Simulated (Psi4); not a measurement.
**PBE/3-21G (sweep point 2) run of GaHClF (SMILES [F][GaH][Cl])**

Aim: the vertical ionisation energy of GaHClF at PBE/3-21G (sweep point 2), from 2 runs. 

The calculation is run with Psi4 1.11.

1 further run of the same task is left out (it didn't finish).

**1. The system as given**

GaHClF has 4 atoms, charge 0, and is taken as a singlet. SMILES: `[F][GaH][Cl]`. The shape is that of a PBE0-D4/def2-TZVP optimisation.

Bond lengths: F1–Ga2 1.744 Å, Ga2–Cl3 2.122 Å, Ga2–H4 1.541 Å. Angles: F1–Ga2–Cl3 113.4°, F1–Ga2–H4 120.8°, Cl3–Ga2–H4 125.8°.

**2. The energy at PBE/3-21G (sweep point 2)**

File calc.inp:

```
memory 1.6 GB

molecule mol {
  0 1
  F     -1.686800     0.040400     0.266300
  Ga     0.024200     0.133600    -0.059000
  Cl     1.066200    -1.658900     0.391700
  H      0.652000     1.424600    -0.619400
  units angstrom
  symmetry c1
}

set {
  puream true
  scf_type pk
  dft_radial_points 99
  dft_spherical_points 590
}

energy('pbe/3-21G')
```

Started as:

```sh
$ psi4 -i calc.inp -o calc.out -n 1
```

calc.out:

```text
[...]
  Running in c1 symmetry.
[...]
  Nuclear repulsion =  256.152621511389611
[...]
  Multiplicity = 1
[...]
  Nalpha       = 29
  Nbeta        = 29
[...]
    Number of basis functions: 46
[...]
   @RKS iter   1: -2472.34120664667489   -2.95006e+00   1.62430e-02 ADIIS/DIIS
[...]
   @RKS iter   9: -2472.78299705715699   -2.59620e-08   3.76668e-07 DIIS
[...]
    Orbital Energies [Eh]
    ---------------------
    Doubly Occupied:
       1A   -368.537743     2A    -99.954929     3A    -45.134835
       4A    -39.884590     5A    -39.883151     6A    -39.882237
       7A    -24.111840     8A     -9.102676     9A     -6.937289
      10A     -6.930060    11A     -6.928697    12A     -5.237926
      13A     -3.546567    14A     -3.543348    15A     -3.539430
      16A     -1.032632    17A     -0.761665    18A     -0.647923
      19A     -0.645095    20A     -0.640995    21A     -0.639617
      22A     -0.637234    23A     -0.433286    24A     -0.350427
      25A     -0.345164    26A     -0.322825    27A     -0.294494
      28A     -0.292986    29A     -0.284927
[...]
  @RKS Final Energy: -2472.78299705715699
   => Energetics <=
    Nuclear Repulsion Energy =            256.1526215113896114
    One-Electron Energy =               -3957.1648832030241465
    Two-Electron Energy =                1341.7364845717629578
    DFT Exchange-Correlation Energy =    -113.5072199372851003
    Empirical Dispersion Energy =           0.0000000000000000
    VV10 Nonlocal Energy =                  0.0000000000000000
    Total Energy =                      -2472.7829970571569902
[...]
 Multipole Moments:
 ------------------------------------------------------------------------------------
     Multipole            Electronic (a.u.)      Nuclear  (a.u.)        Total (a.u.)
 ------------------------------------------------------------------------------------
 L = 1.  Multiply by 2.5417464519 to convert [e a0] to [Debye]
 Dipole X            :         -1.3743570            1.5237224            0.1493654
 Dipole Y            :          1.6600393           -0.8657645            0.7942748
 Dipole Z            :         -0.3472606            0.0430825           -0.3041781
 Magnitude           :                                                    0.8635431
[...]
```

Wall time 2.7 s (1 thread of AMD EPYC 9R45 (Zen 5), shared host); peak memory 0.44 GiB.

**3. The doublet cation, same level**

File clfgah.in:

```
memory 1.6 GB

molecule system {
  1 2
  F     -1.686800     0.040400     0.266300
  Ga     0.024200     0.133600    -0.059000
  Cl     1.066200    -1.658900     0.391700
  H      0.652000     1.424600    -0.619400
  symmetry c1
}

set {
  basis 3-21G
  reference uks
  puream true
  scf_type pk
  dft_radial_points 99
  dft_spherical_points 590
  maxiter 150
}

e = energy('pbe')
```

Started as:

```sh
$ psi4 -i clfgah.in -o clfgah.out -n 1
```

clfgah.out:

```text
[...]
  Running in c1 symmetry.
[...]
  Nuclear repulsion =  256.152621511389611
[...]
  Multiplicity = 2
[...]
  Nalpha       = 29
  Nbeta        = 28
[...]
    Number of basis functions: 46
[...]
   @UKS iter   1: -2471.82467513517850   -2.43353e+00   1.81566e-02 DIIS/ADIIS
[...]
   @UKS iter  25: -2472.36895546281494   -2.07638e-09   2.22015e-07 DIIS
[...]
   @S^2 Observed:                7.531640352E-01
[...]
    Orbital Energies [Eh]
    ---------------------
    Alpha Occupied:
       1A   -368.826024     2A   -100.253272     3A    -45.422456
       4A    -40.171467     5A    -40.171283     6A    -40.170595
       7A    -24.399042     8A     -9.400351     9A     -7.238262
      10A     -7.229251    11A     -7.223364    12A     -5.519230
      13A     -3.825727    14A     -3.824482    15A     -3.821894
      16A     -1.308482    17A     -1.052092    18A     -0.930189
      19A     -0.923119    20A     -0.920145    21A     -0.919551
      22A     -0.916068    23A     -0.700111    24A     -0.624968
      25A     -0.616558    26A     -0.582511    27A     -0.575828
      28A     -0.568144    29A     -0.560593
    Alpha Virtual:
[...]
  @UKS Final Energy: -2472.36895546281494
   => Energetics <=
    Nuclear Repulsion Energy =            256.1526215113896114
    One-Electron Energy =               -3940.9082947241913644
    Two-Electron Energy =                1325.5109133618816486
    DFT Exchange-Correlation Energy =    -113.1241956118949190
    Empirical Dispersion Energy =           0.0000000000000000
    VV10 Nonlocal Energy =                  0.0000000000000000
    Total Energy =                      -2472.3689554628149381
[...]
 Multipole Moments:
 ------------------------------------------------------------------------------------
     Multipole            Electronic (a.u.)      Nuclear  (a.u.)        Total (a.u.)
 ------------------------------------------------------------------------------------
 L = 1.  Multiply by 2.5417464519 to convert [e a0] to [Debye]
 Dipole X            :         -0.9019143            1.5237224            0.6218080
 Dipole Y            :          1.5136353           -0.8657645            0.6478708
 Dipole Z            :         -0.3767103            0.0430825           -0.3336278
 Magnitude           :                                                    0.9579610
[...]
```

Run time: 7.5 s. Hardware: 1 thread of AMD EPYC 9R45 (Zen 5), shared host; peak memory 0.44 GiB.

**4. Outcome**

Level: PBE/3-21G (sweep point 2).

| quantity | value |
| --- | --- |
| singlet GaHClF: total energy | -2472.78300 Eh |
| singlet GaHClF: dipole moment | 2.19 D |
| singlet GaHClF: HOMO energy | -7.75 eV |
| singlet GaHClF: LUMO energy | -2.12 eV |
| singlet GaHClF: HOMO–LUMO gap | 5.64 eV |
| doublet cation: total energy | -2472.36896 Eh |
| doublet cation: HOMO energy (highest over α and β) | -14.95 eV |
| doublet cation: LUMO energy (lowest over α and β) | -14.73 eV |
| doublet cation: ⟨S²⟩ | 0.753 |
| vertical ionisation energy (to the doublet cation) | 11.267 eV |

Removing an electron at fixed nuclei costs 11.27 eV (260 kcal/mol). The negative HOMO energy of the first species, 7.75 eV, lies 3.51 eV below that difference.
